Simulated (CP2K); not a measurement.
# BBr2Cl (SMILES ClB(Br)Br) at GFN1-xTB

What is the energy change on altering one bond length of BBr2Cl at GFN1-xTB? 

The results are computed with CP2K 2026.2.

8 further runs of the same task are left out: 6 that didn't finish, 2 set aside as unsound or not needed.

### Step 1. The structure to begin with

BBr2Cl: 4 atoms, total charge 0, spin state singlet. SMILES: `ClB(Br)Br`. Geometry: relaxed at PBE0-D4/def2-TZVP.

Bond lengths: Cl1–B2 1.732 Å, B2–Br3 1.899 Å, B2–Br4 1.899 Å. Angles: Cl1–B2–Br3 120.0°, Cl1–B2–Br4 120.0°, Br3–B2–Br4 119.9°.

### Step 2. The energy at GFN1-xTB

The input, qs.inp:

```
&GLOBAL
   PROJECT_NAME qs
   RUN_TYPE ENERGY
   PRINT_LEVEL MEDIUM
&END

&FORCE_EVAL
   METHOD QUICKSTEP
   &DFT
      &QS
         METHOD XTB
         EPS_DEFAULT 1.0E-10
         &XTB
            GFN_TYPE TBLITE
            &TBLITE
               METHOD GFN1
            &END
            CHECK_ATOMIC_CHARGES F
         &END
      &END
      &POISSON
         PERIODIC NONE
         POISSON_SOLVER ANALYTIC
      &END
      &SCF
         SCF_GUESS ATOMIC
         EPS_SCF 1.0E-07
         MAX_SCF 150
         ADDED_MOS 2
         &DIAGONALIZATION
            ALGORITHM STANDARD
         &END
         &MIXING
            METHOD DIRECT_P_MIXING
            ALPHA 0.4
         &END
         &SMEAR ON
            METHOD FERMI_DIRAC
            ELECTRONIC_TEMPERATURE [K] 300
         &END
      &END
      &PRINT
         &MOMENTS
            PERIODIC F
            REFERENCE COM
            MAX_MOMENT 1
         &END
         &MO ON
            ENERGIES T
            OCCUPATION_NUMBERS T
            NDIGITS 6
            &EACH
               QS_SCF 0
            &END
            ADD_LAST NUMERIC
         &END
         &HIRSHFELD OFF
         &END
      &END
   &END
   &SUBSYS
      &CELL
         ABC 14.4 14.8 14.2
         PERIODIC NONE
      &END
      &COORD
         Cl     6.892635     6.015665     8.057850
         B      7.091115     7.621565     7.439330
         Br     8.379425     8.784335     8.209950
         Br     6.020575     8.220875     5.990050
      &END
   &END
&END
```

Launch:

```sh
OMP_NUM_THREADS=1 cp2k.psmp qs.inp > qs.out
```

Log:

```text
CP2K| version string:                                       CP2K version 2026.2
 CP2K| Input file name                                                    qs.inp

 GLOBAL| Basis set file name                                           BASIS_SET
 GLOBAL| Potential file name                                           POTENTIAL
 GLOBAL| Coordinate file name                                      __STD_INPUT__
 GLOBAL| Method name                                                        CP2K
 GLOBAL| Project name                                                         qs
 GLOBAL| Run type                                                         ENERGY
 GLOBAL| FFT library                                                       FFTW3
 GLOBAL| Diagonalization library                                       ScaLAPACK
 GLOBAL| Global print level                                               MEDIUM
 GLOBAL| Total number of message passing processes                             1
 GLOBAL| Number of threads for this process                                    1
 GLOBAL| CPU model name                                                  UNKNOWN

 CELL| Volume [angstrom^3]:                                          3026.304000
 CELL| Vector a [angstrom]:      14.400     0.000     0.000   |a| =    14.400000
 CELL| Vector b [angstrom]:       0.000    14.800     0.000   |b| =    14.800000
 CELL| Vector c [angstrom]:       0.000     0.000    14.200   |c| =    14.200000
 CELL| Angle (b,c), alpha [degree]:                                    90.000000
 CELL| Angle (a,c), beta  [degree]:                                    90.000000
 CELL| Angle (a,b), gamma [degree]:                                    90.000000
 CELL| Numerically orthorhombic:                                             YES
 CELL| Periodicity                                                          NONE

 GENERATE|  Preliminary Number of Bonds generated:                             0
 GENERATE|  Achieved consistency in connectivity generation.

                  #####   #####        #     #   #     #       #
                 #     # #     #      #    ##### #     #   # #####  ####
                 #     # #           #       #   ###   #       #   #    #
                 #     #  #####     #        #   #  #  #   #   #   ######
                 #   # #       #   #         #   #   # #   #   #   #
                 #    #  #     #  #          #   #  #  # # #   #    #   #
                  #### #  #####  #           #   ###   ##  #   #     ###

                                   GFN1-xTB
                                 Version 0.0
                            Johann V. Pototschnig

 xTB| Parameter file                                             xTB1_parameters
 xTB| Basis expansion STO-NG                                                   6
 xTB| Basis expansion STO-NG for Hydrogen                                      4
 xTB| Repulsive pair potential accuracy                               0.1000E-09
 xTB| Repulsive enhancement factor                                      0.000000
 xTB| Halogen interaction potential                                            T
 xTB| Halogen interaction potential cutoff radius                         20.000
 xTB| Nonbonded interactions                                                   F
 xTB| vdW potential type:                                              DFTD3(BJ)
 xTB| D3 Dispersion: Parameter                                         dftd3.dat
 xTB| Huckel constants ks kp kd                        1.850     2.250     2.000
 xTB| Huckel constants ksp k2sh                                  2.080     2.850
 xTB| Mataga-Nishimoto exponent                                            2.000
 xTB| Repulsion potential exponent                                         1.500
 xTB| Coordination number scaling kcn(s) kcn(p) kc     0.006    -0.003    -0.005
 xTB| Electronegativity scaling                                           -0.007
 xTB| Halogen potential scaling kxr kx2                          1.300     0.440
 xTB| SCC mixer:                                                       AUTO
 xTB| tblite accuracy:                                                 1.000E+00
 xTB| tblite SCC mixer damping:                                            0.400
 xTB| tblite SCC mixer iterations:                                           250
 xTB| tblite SCC mixer memory:                                               250
 xTB| tblite SCC mixer solver:                                         GVD
 xTB| tblite SCC mixer omega0:                                         1.000E-02
 xTB| tblite SCC mixer min weight:                                     1.000E+00
 xTB| tblite SCC mixer max weight:                                     1.000E+05
 xTB| tblite SCC mixer weight factor:                                  1.000E-02

 ATOMIC KIND INFORMATION

  1. Atomic kind: Cl                                    Number of atoms:       1

     Orbital Basis Set                                                 Cl_STO-6G

       Number of orbital shell sets:                                           3
       Number of orbital shells:                                               3
       Number of primitive Cartesian functions:                               16
       Number of Cartesian basis functions:                                   10
       Number of spherical basis functions:                                    9
       Norm type:                                                              3

     AE Potential information for                                       Chlorine
       Gaussian exponent of the core charge distribution:               2.040608
       Electronic configuration (s p d ...):                       2   5   0   0

  2. Atomic kind: B                                     Number of atoms:       1

     Orbital Basis Set                                                 B _STO-6G

       Number of orbital shell sets:                                           2
       Number of orbital shells:                                               2
       Number of primitive Cartesian functions:                               12
       Number of Cartesian basis functions:                                    4
       Number of spherical basis functions:                                    4
       Norm type:                                                              3

     AE Potential information for                                          Boron
       Gaussian exponent of the core charge distribution:               2.974420
       Electronic configuration (s p d ...):                       2   1   0   0

  3. Atomic kind: Br                                    Number of atoms:       2

     Orbital Basis Set                                                 Br_STO-6G

       Number of orbital shell sets:                                           3
       Number of orbital shells:                                               3
       Number of primitive Cartesian functions:                               16
       Number of Cartesian basis functions:                                   10
       Number of spherical basis functions:                                    9
       Norm type:                                                              3

     AE Potential information for                                        Bromine
       Gaussian exponent of the core charge distribution:               1.538935
       Electronic configuration (s p d ...):                       2   5   0   0

 MOLECULE KIND INFORMATION

 All atoms are their own molecule, skipping detailed information

 TOTAL NUMBERS AND MAXIMUM NUMBERS

  Total number of            - Atomic kinds:                                   3
                             - Atoms:                                          4
                             - Shell sets:                                    11
                             - Shells:                                        11
                             - Primitive Cartesian functions:                 60
                             - Cartesian basis functions:                     34
                             - Spherical basis functions:                     31

  Maximum angular momentum of the orbital basis functions:                     2

 MODULE QUICKSTEP: ATOMIC COORDINATES IN ANGSTROM

   Atom Kind Element         X             Y             Z       Z(eff)     Mass
      1    1 Cl   17      6.892635      6.015665      8.057850   7.0000  35.4530
      2    2 B     5      7.091115      7.621565      7.439330   3.0000  10.8110
      3    3 Br   35      8.379425      8.784335      8.209950   7.0000  79.9040
      4    3 Br   35      6.020575      8.220875      5.990050   7.0000  79.9040

 SCF PARAMETERS         Density guess:                                    ATOMIC
                        --------------------------------------------------------
                        max_scf:                                             150
                        max_scf_history:                                       0
                        max_diis:                                              4
                        --------------------------------------------------------
                        eps_scf:                                        1.00E-07
                        eps_scf_history:                                0.00E+00
                        eps_diis:                                       1.00E-01
                        eps_eigval:                                     1.00E-05
                        --------------------------------------------------------
                        level_shift [a.u.]:                             0.000000
                        added MOs                                        19    0
                        --------------------------------------------------------
                        Mixing method:                           DIRECT_P_MIXING
                        --------------------------------------------------------
                        Smear method:                                FERMI_DIRAC
                        Electronic temperature [K]:                        300.0
                        Electronic temperature [a.u.]:                  9.50E-04
                        Accuracy threshold:                             1.00E-10
                        --------------------------------------------------------
                        No outer SCF

 PW_GRID| Information for grid number                                          1
 PW_GRID| Cutoff [a.u.]                                                      1.0
 PW_GRID| spherical cutoff:                                                   NO
 PW_GRID|   Bounds   1             -7       7                Points:          15
 PW_GRID|   Bounds   2             -7       7                Points:          15
 PW_GRID|   Bounds   3             -7       7                Points:          15
 PW_GRID| Volume element (a.u.^3)   6.051         Volume (a.u.^3)     20422.5119
 PW_GRID| Grid span                                                    FULLSPACE

 POISSON| Solver                                                        ANALYTIC
 POISSON| Periodicity                                                       NONE

 Extrapolation method: initial_guess

 Number of electrons:                                                         24
 Number of occupied orbitals:                                                 12
 Number of molecular orbitals:                                                31

 Number of orbital functions:                                                 31
 Number of independent orbital functions:                                     31

 SCF WAVEFUNCTION OPTIMIZATION

  Step     Update method      Time    Convergence         Total energy    Change
  ------------------------------------------------------------------------------
     1 TBLite/Diag 0.40E+00    0.0     0.91433050       -12.8750308038 -1.29E+01
     2 TBLite/Diag 0.40E+00    0.0     1.04569229       -13.1576870228 -2.83E-01
     3 TBLite/Diag 0.40E+00    0.0     0.15735990       -13.4360665951 -2.78E-01
     4 TBLite/Diag 0.40E+00    0.0     0.10907514       -13.5010811761 -6.50E-02
     5 TBLite/Diag 0.40E+00    0.0     0.02461398       -13.4920520508  9.03E-03
     6 TBLite/Diag 0.40E+00    0.0     0.06134223       -13.5087694772 -1.67E-02
     7 TBLite/Diag 0.40E+00    0.0     0.01469884       -13.5098177610 -1.05E-03
     8 TBLite/Diag 0.40E+00    0.0     0.00750455       -13.5099659066 -1.48E-04
     9 TBLite/Diag 0.40E+00    0.0     0.00067596       -13.5099663616 -4.55E-07
    10 TBLite/Diag 0.40E+00    0.0     0.00020877       -13.5099664648 -1.03E-07
    11 TBLite/Diag 0.40E+00    0.0     0.00001653       -13.5099664653 -5.48E-10
    12 TBLite/Diag 0.40E+00    0.0     0.00000121       -13.5099664653 -1.39E-13
    13 TBLite/Diag 0.40E+00    0.0     0.00000039       -13.5099664653 -6.84E-13
    14 TBLite/Diag 0.40E+00    0.0     0.00000020       -13.5099664653 -8.35E-14
    15 TBLite/Diag 0.40E+00    0.0     1.9092E-09       -13.5099664653  7.11E-15

  *** SCF run converged in    15 steps ***

  Core Hamiltonian energy:                                    -13.57498075754292
  Repulsive potential energy:                                   0.05709447249184
  Electrostatic energy:                                         0.00978021966897
  Self-consistent dispersion energy:                            0.00000000000000
  Non-self consistent dispersion energy:                       -0.00186039994904
  Correction for halogen bonding:                               0.00000000000000
  Electronic entropic energy:                                  -0.00000000000000
  Fermi energy:                                                -0.31144720465271

  Total energy:                                               -13.50996646533115
  Total energy (extrapolated to T->0):                        -13.50996646533115

 MULLIKEN POPULATION ANALYSIS

  # Atom   Element   Kind        Atomic population                    Net charge
       1     Cl         1                 7.164833                     -0.164833
       2     B          2                 2.637685                      0.362315
       3     Br         3                 7.098741                     -0.098741
       4     Br         3                 7.098741                     -0.098741
 # Total charge                          24.000000                      0.000000

 TB_DIPOLE| Dipole type                                             non-periodic
 TB_DIPOLE| Ref. Point [Bohr]      13.49530536      15.17171539      13.76210491
 TB_DIPOLE| Moment [a.u.]           0.02119115       0.17142840      -0.06602773
 TB_DIPOLE| Moment [Debye]          0.05386252       0.43572750      -0.16782574
 TB_DIPOLE| Derivative [a.u.]       0.00000000       0.00000000       0.00000000

 MO| EIGENVALUES AND OCCUPATION NUMBERS
 MO|
 MO|  Index      Eigenvalue [a.u.]        Eigenvalue [eV]             Occupation
 MO|      1              -0.927073             -25.226941               2.000000
 MO|      2              -0.728491             -19.823242               2.000000
 MO|      3              -0.727497             -19.796190               2.000000
 MO|      4              -0.594677             -16.181985               2.000000
 MO|      5              -0.520246             -14.156616               2.000000
 MO|      6              -0.519647             -14.140327               2.000000
 MO|      7              -0.508103             -13.826199               2.000000
 MO|      8              -0.465058             -12.654884               2.000000
 MO|      9              -0.461899             -12.568899               2.000000
 MO|     10              -0.452219             -12.305491               2.000000
 MO|     11              -0.451698             -12.291328               2.000000
 MO|     12              -0.443027             -12.055376               2.000000
 MO|     13              -0.278521              -7.578946               0.000000
 MO|     14              -0.230471              -6.271441               0.000000
 MO|     15              -0.165118              -4.493086               0.000000
 MO|     16              -0.140986              -3.836412               0.000000
 MO|     17              -0.113311              -3.083351               0.000000
 MO|     18              -0.111194              -3.025734               0.000000
 MO|     19              -0.104503              -2.843667               0.000000
 MO|     20              -0.100318              -2.729785               0.000000
 MO|     21              -0.087403              -2.378369               0.000000
 MO|     22              -0.082047              -2.232616               0.000000
 MO|     23              -0.066802              -1.817776               0.000000
 MO|     24              -0.062097              -1.689746               0.000000
 MO|     25              -0.053798              -1.463932               0.000000
 MO|     26              -0.053033              -1.443110               0.000000
 MO|     27              -0.040916              -1.113386               0.000000
 MO|     28               0.070201               1.910270               0.000000
 MO|     29               0.384497              10.462688               0.000000
 MO|     30               0.489458              13.318842               0.000000
 MO|     31               0.505581              13.757551               0.000000
 MO| Sum:                                                              24.000000
 MO| E(Fermi):           -0.311447 a.u.         -8.474909 eV
 MO| Band gap:            0.164506 a.u.          4.476430 eV

 ENERGY| Total FORCE_EVAL ( QS ) energy [hartree]            -13.509966465331148

 MEMORY| Estimated peak process memory [MiB]                                 143

 -------------------------------------------------------------------------------
 ----                             MULTIGRID INFO                            ----
 -------------------------------------------------------------------------------
 total grid count     :          1980              cutoff [a.u.]            1.00

 -------------------------------------------------------------------------------
 -                                                                             -
 -                                T I M I N G                                  -
 -                                                                             -
 -------------------------------------------------------------------------------
 SUBROUTINE                       CALLS  ASD         SELF TIME        TOTAL TIME
                                MAXIMUM       AVERAGE  MAXIMUM  AVERAGE  MAXIMUM
 CP2K                                 1  1.0    0.002    0.002    0.025    0.025
 qs_energies                          1  2.0    0.000    0.000    0.018    0.018
 scf_env_do_scf                       1  3.0    0.000    0.000    0.016    0.016
 scf_env_do_scf_inner_loop           15  4.0    0.001    0.001    0.016    0.016
 qs_scf_new_mos                      15  5.0    0.000    0.000    0.013    0.013
 calculate_dm_sparse                 16  6.0    0.000    0.000    0.008    0.008
 cp_dbcsr_plus_fm_fm_t               16  7.0    0.000    0.000    0.007    0.007
 dbcsr_multiply_generic              16  8.0    0.000    0.000    0.006    0.006
 qs_init_subsys                       1  2.0    0.001    0.001    0.004    0.004
 make_m2s                            32  9.0    0.000    0.000    0.003    0.003
 eigensolver                         16  6.0    0.001    0.001    0.003    0.003
 copy_dbcsr_to_fm                    31  6.4    0.000    0.000    0.002    0.002
 qs_diis_b_step                      14  6.0    0.000    0.000    0.002    0.002
 dbcsr_complete_redistribute         63  8.2    0.001    0.001    0.002    0.002
 cp_fm_syevd                         16  7.0    0.002    0.002    0.002    0.002
 -------------------------------------------------------------------------------

 -------------------------------------------------------------------------------
```

Run time: 0.22 s. Hardware: 1 thread of Arm Neoverse V2, shared host.

(Part 1 of 2 ends here.)
